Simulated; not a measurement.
# Hf3GeRu: one candidate of a structure search, part 3 of 3

Where does this trial cell of Hf3GeRu go when cell and atoms are let free?

DFT PBE, scalar-relativistic, plane waves, PAW.

**4. Spin check on a coarse mesh**

Input file input.yaml:

```yaml
crystal:
  lattice:
    - [4.9431453614, 0.0, 0.0]
    - [0.0, 4.9431453614, 0.0]
    - [0.0, 0.0, 4.9431453614]
  atoms:
    - { symbol: Hf, position: [0.0, 0.5, 0.5] }
    - { symbol: Hf, position: [0.5, 0.0, 0.5] }
    - { symbol: Hf, position: [0.5, 0.5, 0.0] }
    - { symbol: Ge, position: [0.0, 0.0, 0.0] }
    - { symbol: Ru, position: [0.5, 0.5, 0.5], spin: 1.0 }
basis:
  ecutwfc: 420
kpoints:
  mp_grid: { grid: [4, 4, 4] }
hamiltonian:
  xc: pbe
scf:
  occupations: { method: gaussian, width: 0.1 }
  lower_state_search: "off"
output:
  forces: true
  stress: true
  eigenvalues: true
  populations: true
magnetization:
  spin_polarized: true
```

The run is started by

```
dft run input.yaml --threads 1 --pin off --max-ram 2560MiB --backend cpu --events-out ev --progress --plain --runs-dir out
```

What it wrote, shortened:

```text
[...]
SCF converged after 17 iterations
Magnetization: -0.0000 μB (54.0000 up, 54.0000 down)
Absolute magnetization: 0.0000 μB (∫|ρ↑−ρ↓|, with the PAW one-centre terms)
Spin contamination: 0.0000 ħ² per cell (⟨S²⟩ above its minimum at these occupations)
[...]
       -0.000000       0.327977       0.000000
        0.000000       0.000000       0.327977
  P = ⅓ Tr σ = 0.3280 GPa (3.280 kbar)
--- Band table (eV; the first three rows and the last of 20) ---
[...]
--- Löwdin populations: 5 sites ---
  site symbol       q [e]    m [muB]
     0     Hf     25.5915    -0.0000
     1     Hf     25.5915    -0.0000
     2     Hf     25.5915    -0.0000
     3     Ge     14.6230     0.0000
     4     Ru     16.3200     0.0000
  spilling = 0.002617 (of n_electrons = 108.000000)
```

Wall time 23 s (1 thread of Intel Xeon at 2.70GHz, shared host); peak memory 0.52 GiB.

Site by site:

| atom | Löwdin electrons |
| --- | --- |
| Hf1 | 25.59 |
| Hf2 | 25.59 |
| Hf3 | 25.59 |
| Ge4 | 14.62 |
| Ru5 | 16.32 |

The Löwdin counts miss 0.28 of the 108 electrons, which the atomic orbitals do not span, so they are no charges.

The same cell is solved with trial moments on Ru. The largest site moment that stays is 0.00 μB and the cell's total 0.00 μB. The workflow keeps spin only above 0.25 μB on a site, so the next run goes without spin.

**5. Full relaxation**

The end of the coarse run is made exact in the group found at a tolerance of 0.06 Å and reduced to its primitive cell.

Input file input.yaml:

```yaml
crystal:
  lattice:
    - [4.9431453614, 0.0, 0.0]
    - [0.0, 4.9431453614, 0.0]
    - [0.0, 0.0, 4.9431453614]
  atoms:
    - { symbol: Hf, position: [0.0, 0.5, 0.5] }
    - { symbol: Hf, position: [0.5, 0.0, 0.5] }
    - { symbol: Hf, position: [0.5, 0.5, 0.0] }
    - { symbol: Ge, position: [0.0, 0.0, 0.0] }
    - { symbol: Ru, position: [0.5, 0.5, 0.5] }
basis:
  ecutwfc: 420
kpoints:
  mp_grid: { grid: [8, 8, 8] }
hamiltonian:
  xc: pbe
scf:
  occupations: { method: gaussian, width: 0.1 }
output:
  forces: true
  stress: true
  eigenvalues: true
relax:
  adjacent_minimum: "off"
  f_tol: 0.01
  max_steps: 80
  cell: { stress_tol: 0.05 }
```

The run is started by

```
dft run input.yaml --threads 1 --pin off --max-ram 2560MiB --backend cpu --events-out ev --progress --plain --runs-dir out
```

What it wrote, shortened:

```text
Warning: RAYON_NUM_THREADS=1 ignored (pool sized by the plan → 1); use --threads N
[...]
[... 5 set-up lines as earlier in the session ...]
[...]
Crystal: 5 atoms, lattice volume = 120.784 Å³
[...]
  cell:  # Å, volume = 120.9208 Å³
    - [4.9450083781671, 1.6049416203226965e-35, -4.012354050806741e-36]
    - [1.6049416203226965e-35, 4.9450083781671, 0.0]
    - [-4.0123540508067415e-35, 0.0, 4.9450083781671]
  atoms:
    - { symbol: Hf, position: [-1.1688488625442006e-35, 0.5, 0.5] }
    - { symbol: Hf, position: [0.5, -2.7597820366169157e-36, 0.5] }
    - { symbol: Hf, position: [0.5, 0.5, -3.733822755380225e-36] }
    - { symbol: Ge, position: [1.266252934263671e-35, -1.1363808385166398e-36, 1.1363808384953788e-36] }
    - { symbol: Ru, position: [0.5, 0.5, 0.5] }
```

Wall time 89 s (1 thread of Intel Xeon at 2.70GHz, shared host); peak memory 0.57 GiB.

The steps of the relaxation:

| step | energy from step 1 (eV/cell) | largest force component (eV/Å) | pressure (GPa) | volume (Å³) |
| --- | --- | --- | --- | --- |
| 1 | 0.0000 | 0.0000 | 0.11 | 120.78 |
| 2 | 0.0000 | 0.0000 | -0.06 | 121.00 |
| 3 | 0.0000 | 0.0000 | 0.00 | 120.92 |
| 4 | 0.0000 | 0.0000 | 0.00 | 120.92 |

Step 1 is the start. Step 4 repeats the geometry before it on a plane-wave basis chosen anew for that cell, so its energy need not be comparable with the rows above.

|  | before | after | change |
| --- | --- | --- | --- |
| a (Å) | 4.943 | 4.945 | 0.0 % |
| b (Å) | 4.943 | 4.945 | 0.0 % |
| c (Å) | 4.943 | 4.945 | 0.0 % |
| volume (Å³/atom) | 24.16 | 24.18 | +0.1 % |
| shortest distance (Å) | 2.472 | 2.473 | 0.0 % |
| space group (0.01 Å) | Pm-3m | Pm-3m | same |

The run keeps the 48 symmetry operations of the start, so it could not have lowered the symmetry.

**6. Outcome**

What follows sums up all 3 parts. Changes of volume or cell count from the first structure of part 1.

| quantity | value |
| --- | --- |
| symmetry at the end (tolerance 0.05 Å) | space group Pm-3m (No. 221) |
| conventional cell | a = 4.945 Å, b = 4.945 Å, c = 4.945 Å, α = 90.00°, β = 90.00°, γ = 90.00° |
| volume | 24.18 Å³/atom |
| energy over the elements | +0.33 eV/atom |
| gap on the mesh | none (metal) |

In words: The space group Pm-3m (No. 221) is kept, and the volume per atom grows by 28.4 % from the first guess. With a positive formation energy it can't be a ground state. No finished test with a distortion of lower symmetry is shown, so the end may be a saddle point. Spin-orbit coupling is left out for Hf. Other magnetic orders were not searched.
